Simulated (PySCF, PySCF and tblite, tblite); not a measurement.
# C6H14OSSe: conformers and averaged spectra

Aim: find the conformers of C6H14OSSe (`CCOCSCC[Se]C`), weigh them, and average their properties.

Programs: PySCF 2.14.0 with density-fitted response routines of our own, and tblite 0.8.0. All values are computed, except where a source is named. Atoms count from 0 throughout.

### 1 The molecule as given

23 atoms, charge 0, multiplicity 1; geometry from: UFF geometry.

Bonds of the start (Å): C0–C1 1.53, C0–H10 1.12, C0–H11 1.12, C0–H9 1.10, C1–H12 1.11, C1–H13 1.11, C1–O2 1.43, C3–H14 1.11, C3–H15 1.12, C3–S4 1.82, C5–C6 1.53, C5–H16 1.11, C5–H17 1.11, C6–H18 1.11, C6–H19 1.11, C6–Se7 1.96, C8–H20 1.12, C8–H21 1.11, C8–H22 1.12, O2–C3 1.42, S4–C5 1.81, Se7–C8 1.94.

### 2 GFN2-xTB relaxation, conformer 1

What the job is given:

```
{"job": {"xc": "GFN2-xTB", "basis": "xTB", "kind": "relax"}, "charge": 0, "multiplicity": 1}
C     -3.585900    -1.424200    -0.142200
C     -2.961000    -0.249200    -0.887000
O     -2.011100     0.370100    -0.022500
C     -1.309800     1.379100    -0.739600
S      0.113700     0.647600    -1.616200
C      0.994600     0.100500    -0.126600
C      2.322800    -0.544600    -0.517700
Se     3.268500    -1.191500     1.076700
C      4.103800     0.524300     1.432700
H     -2.819900    -2.159900     0.152200
H     -4.113300    -1.060200     0.771300
H     -4.340400    -1.923400    -0.798100
H     -3.765000     0.463100    -1.153300
H     -2.462700    -0.649800    -1.799300
H     -1.953800     1.944400    -1.444700
H     -0.933400     2.117800     0.011600
H      0.378400    -0.633900     0.428400
H      1.189500     0.971000     0.531000
H      2.123800    -1.414800    -1.169100
H      2.963200     0.177200    -1.061200
H      3.320600     1.303100     1.629300
H      4.720200     0.836400     0.567000
H      4.752900     0.443800     2.339900
```

Run with:

```
> OMP_NUM_THREADS=1 python ens_run.py task.json out
```

The driver reads the study from task.json and runs its stages one after another.

Standard output:

```text
step      E/eV     max force
  0    -828.44658    1.761
  1    -828.60050    0.678
  2    -828.64241    0.362
  3    -828.64938    0.290
  4    -828.66151    0.235
  5    -828.66625    0.239
  6    -828.67231    0.155
  7    -828.67495    0.106
  8    -828.67720    0.106
  9    -828.67923    0.103
 10    -828.68145    0.146
 11    -828.68333    0.129
 12    -828.68494    0.118
 13    -828.68645    0.115
 14    -828.68814    0.104
 15    -828.68998    0.115
 16    -828.69176    0.095
 17    -828.69324    0.090
 18    -828.69433    0.069
 19    -828.69510    0.064
 20    -828.69570    0.058
 21    -828.69617    0.051
 22    -828.69651    0.037
 23    -828.69651    0.037
 24    -828.69666    0.030
 25    -828.69697    0.028
 26    -828.69709    0.032
 27    -828.69739    0.035
 28    -828.69760    0.032
 29    -828.69784    0.037
 30    -828.69805    0.032
 31    -828.69826    0.033
 32    -828.69844    0.032
 33    -828.69863    0.039
 34    -828.69884    0.046
 35    -828.69910    0.043
 36    -828.69941    0.045
 37    -828.69975    0.040
 38    -828.70012    0.046
 39    -828.70054    0.059
 40    -828.70104    0.057
 41    -828.70156    0.066
 42    -828.70203    0.051
 43    -828.70247    0.065
 44    -828.70292    0.067
 45    -828.70342    0.057
 46    -828.70399    0.071
 47    -828.70455    0.059
 48    -828.70500    0.041
 49    -828.70533    0.043
 50    -828.70565    0.054
 51    -828.70599    0.054
 52    -828.70632    0.048
 53    -828.70667    0.056
 54    -828.70713    0.055
 55    -828.70776    0.063
 56    -828.70846    0.063
 57    -828.70904    0.048
 58    -828.70939    0.044
 59    -828.70956    0.055
 60    -828.70981    0.040
 61    -828.71006    0.030
 62    -828.71038    0.037
 63    -828.71060    0.042
 64    -828.71090    0.038
 65    -828.71117    0.045
 66    -828.71146    0.051
 67    -828.71176    0.039
 68    -828.71204    0.032
 69    -828.71227    0.034
 70    -828.71247    0.035
 71    -828.71271    0.039
 72    -828.71297    0.036
 73    -828.71319    0.030
 74    -828.71334    0.024
 75    -828.71344    0.023
 76    -828.71354    0.027
 77    -828.71365    0.027
 78    -828.71376    0.022
 79    -828.71385    0.016
 80    -828.71389    0.016
 81    -828.71395    0.015
 82    -828.71398    0.013
 83    -828.71402    0.013
 84    -828.71407    0.014
 85    -828.71413    0.017
 86    -828.71421    0.024
 87    -828.71429    0.024
 88    -828.71438    0.020
 89    -828.71446    0.023
 90    -828.71453    0.022
 91    -828.71460    0.021
 92    -828.71469    0.027
 93    -828.71481    0.026
 94    -828.71493    0.027
 95    -828.71503    0.018
 96    -828.71509    0.016
 97    -828.71515    0.018
 98    -828.71523    0.022
 99    -828.71532    0.022
100    -828.71541    0.018
101    -828.71548    0.019
102    -828.71555    0.018
103    -828.71563    0.023
104    -828.71571    0.021
105    -828.71581    0.023
106    -828.71586    0.018
107    -828.71594    0.020
108    -828.71605    0.025
109    -828.71620    0.033
110    -828.71634    0.032
111    -828.71645    0.024
112    -828.71651    0.017
113    -828.71657    0.013
114    -828.71663    0.017
115    -828.71666    0.014
116    -828.71669    0.009
117    -828.71670    0.008
118    -828.71672    0.010
119    -828.71674    0.010
120    -828.71676    0.008
121    -828.71678    0.009
122    -828.71680    0.012
123    -828.71684    0.020
124    -828.71688    0.022
125    -828.71692    0.016
126    -828.71695    0.014
127    -828.71697    0.013
128    -828.71700    0.016
129    -828.71704    0.018
130    -828.71708    0.014
131    -828.71711    0.013
132    -828.71714    0.013
133    -828.71718    0.021
134    -828.71725    0.026
135    -828.71733    0.021
136    -828.71742    0.022
137    -828.71750    0.021
138    -828.71761    0.028
139    -828.71775    0.036
140    -828.71792    0.030
141    -828.71807    0.030
142    -828.71819    0.025
143    -828.71831    0.031
144    -828.71846    0.037
145    -828.71861    0.026
146    -828.71864    0.030
147    -828.71880    0.029
148    -828.71887    0.024
149    -828.71902    0.020
150    -828.71909    0.020
151    -828.71919    0.020
152    -828.71927    0.019
153    -828.71940    0.023
154    -828.71955    0.030
155    -828.71975    0.036
156    -828.71996    0.034
157    -828.72015    0.033
158    -828.72031    0.028
159    -828.72040    0.031
160    -828.72044    0.041
161    -828.72055    0.019
162    -828.72060    0.012
163    -828.72065    0.015
164    -828.72069    0.010
165    -828.72073    0.012
166    -828.72079    0.014
167    -828.72084    0.014
168    -828.72090    0.015
169    -828.72096    0.015
170    -828.72102    0.016
171    -828.72108    0.017
172    -828.72114    0.017
173    -828.72122    0.018
174    -828.72132    0.021
175    -828.72143    0.024
176    -828.72150    0.040
177    -828.72162    0.030
178    -828.72170    0.021
179    -828.72181    0.019
180    -828.72189    0.023
181    -828.72206    0.036
182    -828.72232    0.046
183    -828.72272    0.042
184    -828.72312    0.064
185    -828.72336    0.046
186    -828.72359    0.035
187    -828.72374    0.029
188    -828.72394    0.023
189    -828.72406    0.025
190    -828.72416    0.020
191    -828.72423    0.019
192    -828.72430    0.016
193    -828.72436    0.017
194    -828.72441    0.017
195    -828.72446    0.020
196    -828.72453    0.020
197    -828.72461    0.028
198    -828.72472    0.030
199    -828.72484    0.029
200    -828.72501    0.026
201    -828.72519    0.031
202    -828.72553    0.048
203    -828.72595    0.053
204    -828.72456    0.160
205    -828.72670    0.047
206    -828.72712    0.039
207    -828.72549    0.200
208    -828.72806    0.056
209    -828.72849    0.045
210    -828.72905    0.125
211    -828.72967    0.046
212    -828.73021    0.046
213    -828.73088    0.111
214    -828.73199    0.040
215    -828.73245    0.046
216    -828.73244    0.068
217    -828.73295    0.034
218    -828.73314    0.036
219    -828.73357    0.026
220    -828.73369    0.030
221    -828.73389    0.030
222    -828.73419    0.037
223    -828.73434    0.040
224    -828.73457    0.032
225    -828.73476    0.020
226    -828.73490    0.021
227    -828.73498    0.018
228    -828.73505    0.016
229    -828.73513    0.020
230    -828.73519    0.021
231    -828.73525    0.018
232    -828.73529    0.013
233    -828.73532    0.013
234    -828.73535    0.012
235    -828.73539    0.012
236    -828.73542    0.012
237    -828.73546    0.013
238    -828.73552    0.015
239    -828.73557    0.015
240    -828.73563    0.014
241    -828.73568    0.014
242    -828.73574    0.016
243    -828.73580    0.017
244    -828.73587    0.017
245    -828.73597    0.019
246    -828.73609    0.024
247    -828.73625    0.029
248    -828.73646    0.039
249    -828.73672    0.038
250    -828.73703    0.042
251    -828.73741    0.042
252    -828.73780    0.066
253    -828.73828    0.058
254    -828.73861    0.052
255    -828.73890    0.028
256    -828.73905    0.029
257    -828.73937    0.040
258    -828.73956    0.034
259    -828.73979    0.032
260    -828.73979    0.066
261    -828.74004    0.023
262    -828.74012    0.018
263    -828.74030    0.019
264    -828.74035    0.016
265    -828.74042    0.014
266    -828.74046    0.015
267    -828.74052    0.017
268    -828.74059    0.016
269    -828.74065    0.017
270    -828.74070    0.020
271    -828.74075    0.016
272    -828.74081    0.012
273    -828.74085    0.012
274    -828.74090    0.015
275    -828.74093    0.015
276    -828.74097    0.017
277    -828.74102    0.018
278    -828.74107    0.021
279    -828.74114    0.030
280    -828.74122    0.032
281    -828.74135    0.026
282    -828.74151    0.023
283    -828.74169    0.028
284    -828.74191    0.029
285    -828.74222    0.053
286    -828.74249    0.072
287    -828.74303    0.047
288    -828.74360    0.054
289    -828.74411    0.049
290    -828.74460    0.050
291    -828.74509    0.072
292    -828.74476    0.107
293    -828.74588    0.057
294    -828.74625    0.027
295    -828.74666    0.030
296    -828.74752    0.066
297    -828.74811    0.069
298    -828.74981    0.076
299    -828.75121    0.084
300    -828.75275    0.123
301    -828.75336    0.139
302    -828.75444    0.110
303    -828.75619    0.052
304    -828.75688    0.055
305    -828.75835    0.071
306    -828.75909    0.077
307    -828.76007    0.057
308    -828.76076    0.064
309    -828.76131    0.068
310    -828.76217    0.089
311    -828.76297    0.072
312    -828.76364    0.047
313    -828.76438    0.052
314    -828.76531    0.066
315    -828.76653    0.082
316    -828.76796    0.073
317    -828.76938    0.076
318    -828.77059    0.078
319    -828.77173    0.069
320    -828.77251    0.053
321    -828.77318    0.052
322    -828.77362    0.051
323    -828.77405    0.042
324    -828.77462    0.042
325    -828.77554    0.061
326    -828.77641    0.092
327    -828.77751    0.096
328    -828.77871    0.085
329    -828.77997    0.124
330    -828.78083    0.114
331    -828.78258    0.102
332    -828.78417    0.090
333    -828.78571    0.078
334    -828.78731    0.078
335    -828.78861    0.067
336    -828.78925    0.095
337    -828.78939    0.095
338    -828.79052    0.057
339    -828.79131    0.060
340    -828.79234    0.073
341    -828.79312    0.057
342    -828.79397    0.052
343    -828.79482    0.052
344    -828.79560    0.048
345    -828.79616    0.053
346    -828.79640    0.084
347    -828.79695    0.048
348    -828.79723    0.032
349    -828.79749    0.026
350    -828.79763    0.024
351    -828.79775    0.023
352    -828.79783    0.019
353    -828.79792    0.017
354    -828.79800    0.018
355    -828.79810    0.017
356    -828.79817    0.020
357    -828.79825    0.023
358    -828.79833    0.028
359    -828.79842    0.022
360    -828.79849    0.014
361    -828.79854    0.016
362    -828.79859    0.014
363    -828.79864    0.016
364    -828.79868    0.016
365    -828.79872    0.016
366    -828.79876    0.016
367    -828.79882    0.020
368    -828.79891    0.021
369    -828.79901    0.019
370    -828.79910    0.019
371    -828.79917    0.015
372    -828.79925    0.023
373    -828.79933    0.022
374    -828.79941    0.018
375    -828.79947    0.016
376    -828.79952    0.016
377    -828.79955    0.015
378    -828.79959    0.011
379    -828.79962    0.010
380    -828.79965    0.013
381    -828.79967    0.013
382    -828.79970    0.011
383    -828.79973    0.011
384    -828.79975    0.009
385    -828.79976    0.009
386    -828.79977    0.006
387    -828.79978    0.008
388    -828.79980    0.007
389    -828.79981    0.008
390    -828.79982    0.007
391    -828.79983    0.007
392    -828.79984    0.007
393    -828.79985    0.006
394    -828.79986    0.007
395    -828.79986    0.007
396    -828.79987    0.008
397    -828.79988    0.005
398    -828.79989    0.007
399    -828.79989    0.007
400    -828.79990    0.005
401    -828.79991    0.005
402    -828.79991    0.004
```

It took 3.2 s on 1 thread of Arm Neoverse V2, shared host.

The energy fell by 0.353 eV, and the atoms moved 1.46 Å (root mean square).

**GFN2-xTB relaxation, conformer 2**

What the job is given:

```
{"job": {"xc": "GFN2-xTB", "basis": "xTB", "kind": "relax"}, "charge": 0, "multiplicity": 1}
C     -2.234700     1.279200    -1.090500
C     -2.368900     0.009500    -0.282300
O     -1.406700    -0.937200    -0.732900
C     -1.437300    -2.083900     0.066000
S     -0.391700    -1.878200     1.569700
C      1.187800    -1.620200     0.679700
C      1.512500    -0.128900     0.587500
Se     3.225200     0.134700    -0.311100
C      3.073200     2.064600    -0.196800
H     -2.996200     2.022700    -0.735400
H     -1.230200     1.713100    -0.975000
H     -2.429700     1.061900    -2.161800
H     -3.402200    -0.390100    -0.386400
H     -2.185200     0.258500     0.794900
H     -2.469800    -2.374600     0.385700
H     -1.043500    -2.941900    -0.504600
H      1.173500    -2.066200    -0.329600
H      1.991500    -2.130700     1.263300
H      0.718300     0.396300     0.027300
H      1.577300     0.303800     1.618200
H      2.157500     2.414900    -0.734000
H      3.962000     2.534800    -0.659300
H      3.012600     2.384900     0.878600
```

Standard output:

```text
step      E/eV     max force
  0    -828.48657    1.165
  1    -828.61995    0.630
  2    -828.66342    0.279
  3    -828.67098    0.223
  4    -828.68299    0.189
  5    -828.68765    0.192
  6    -828.69342    0.137
  7    -828.69592    0.113
  8    -828.69805    0.102
  9    -828.69995    0.106
 10    -828.70194    0.141
 11    -828.70361    0.117
 12    -828.70513    0.129
 13    -828.70672    0.116
 14    -828.70858    0.117
 15    -828.71052    0.131
 16    -828.71223    0.098
 17    -828.71353    0.074
 18    -828.71443    0.064
 19    -828.71509    0.061
 20    -828.71564    0.062
 21    -828.71613    0.049
 22    -828.71652    0.044
 23    -828.71683    0.037
 24    -828.71683    0.037
 25    -828.71698    0.033
 26    -828.71741    0.036
 27    -828.71754    0.041
 28    -828.71802    0.041
 29    -828.71838    0.050
 30    -828.71884    0.053
 31    -828.71930    0.066
 32    -828.71991    0.074
 33    -828.72059    0.059
 34    -828.72127    0.060
 35    -828.72190    0.060
 36    -828.72253    0.090
 37    -828.72320    0.091
 38    -828.72386    0.053
 39    -828.72445    0.057
 40    -828.72502    0.055
 41    -828.72576    0.086
 42    -828.72674    0.094
 43    -828.72778    0.078
 44    -828.72865    0.089
 45    -828.72951    0.082
 46    -828.73056    0.088
 47    -828.73187    0.103
 48    -828.73338    0.092
 49    -828.73473    0.079
 50    -828.73571    0.056
 51    -828.73632    0.047
 52    -828.73673    0.049
 53    -828.73708    0.045
 54    -828.73745    0.039
 55    -828.73783    0.057
 56    -828.73822    0.071
 57    -828.73867    0.055
 58    -828.73922    0.052
 59    -828.73959    0.067
 60    -828.74009    0.065
 61    -828.74051    0.040
 62    -828.74091    0.040
 63    -828.74127    0.054
 64    -828.74172    0.076
 65    -828.74227    0.077
 66    -828.74284    0.056
 67    -828.74330    0.046
 68    -828.74368    0.054
 69    -828.74413    0.064
 70    -828.74469    0.060
 71    -828.74525    0.053
 72    -828.74561    0.045
 73    -828.74583    0.046
 74    -828.74608    0.041
 75    -828.74644    0.035
 76    -828.74680    0.051
 77    -828.74722    0.060
 78    -828.74755    0.049
 79    -828.74781    0.037
 80    -828.74809    0.033
 81    -828.74830    0.039
 82    -828.74848    0.035
 83    -828.74862    0.025
 84    -828.74875    0.026
 85    -828.74887    0.025
 86    -828.74900    0.023
 87    -828.74913    0.023
 88    -828.74926    0.025
 89    -828.74937    0.026
 90    -828.74947    0.024
 91    -828.74957    0.024
 92    -828.74968    0.025
 93    -828.74979    0.022
 94    -828.74988    0.019
 95    -828.74994    0.014
 96    -828.74998    0.013
 97    -828.75002    0.014
 98    -828.75007    0.018
 99    -828.75014    0.019
100    -828.75023    0.024
101    -828.75036    0.032
102    -828.75057    0.043
103    -828.75090    0.063
104    -828.75136    0.063
105    -828.75184    0.037
106    -828.75220    0.033
107    -828.75244    0.041
108    -828.75277    0.055
109    -828.75325    0.063
110    -828.75281    0.130
111    -828.75404    0.040
112    -828.75432    0.033
113    -828.75470    0.029
114    -828.75493    0.034
115    -828.75521    0.031
116    -828.75538    0.022
117    -828.75546    0.017
118    -828.75553    0.021
119    -828.75563    0.021
120    -828.75571    0.018
121    -828.75577    0.017
122    -828.75581    0.016
123    -828.75586    0.021
124    -828.75592    0.019
125    -828.75599    0.022
126    -828.75606    0.024
127    -828.75615    0.025
128    -828.75626    0.033
129    -828.75637    0.027
130    -828.75646    0.016
131    -828.75652    0.027
132    -828.75658    0.020
133    -828.75666    0.020
134    -828.75675    0.019
135    -828.75682    0.022
136    -828.75691    0.018
137    -828.75700    0.021
138    -828.75712    0.023
139    -828.75726    0.027
140    -828.75742    0.028
141    -828.75758    0.027
142    -828.75776    0.030
143    -828.75796    0.033
144    -828.75816    0.032
145    -828.75834    0.033
146    -828.75851    0.036
147    -828.75870    0.035
148    -828.75893    0.029
149    -828.75912    0.027
150    -828.75925    0.022
151    -828.75934    0.024
152    -828.75945    0.024
153    -828.75957    0.030
154    -828.75968    0.036
155    -828.75976    0.033
156    -828.75984    0.020
157    -828.75992    0.014
158    -828.75996    0.018
159    -828.76002    0.020
160    -828.76005    0.016
161    -828.76010    0.018
162    -828.76014    0.015
163    -828.76018    0.014
164    -828.76022    0.014
165    -828.76026    0.016
166    -828.76033    0.022
167    -828.76041    0.026
168    -828.76048    0.027
169    -828.76055    0.021
170    -828.76060    0.017
171    -828.76066    0.016
172    -828.76072    0.016
173    -828.76077    0.019
174    -828.76083    0.018
175    -828.76089    0.017
176    -828.76095    0.017
177    -828.76100    0.013
178    -828.76104    0.011
179    -828.76108    0.013
180    -828.76112    0.013
181    -828.76115    0.015
182    -828.76118    0.014
183    -828.76121    0.013
184    -828.76124    0.013
185    -828.76128    0.014
186    -828.76132    0.017
187    -828.76137    0.017
188    -828.76141    0.015
189    -828.76145    0.013
190    -828.76149    0.010
191    -828.76152    0.010
192    -828.76155    0.009
193    -828.76157    0.010
194    -828.76159    0.013
195    -828.76162    0.013
196    -828.76165    0.012
197    -828.76167    0.011
198    -828.76169    0.010
199    -828.76171    0.009
200    -828.76172    0.010
201    -828.76174    0.010
202    -828.76175    0.008
203    -828.76176    0.007
204    -828.76177    0.006
205    -828.76177    0.006
206    -828.76178    0.005
207    -828.76178    0.005
208    -828.76179    0.003
```

It took 1.6 s on 1 thread of Arm Neoverse V2, shared host.

Gain 0.275 eV; displacement 0.48 Å root mean square.

[end of part 1 of 4]
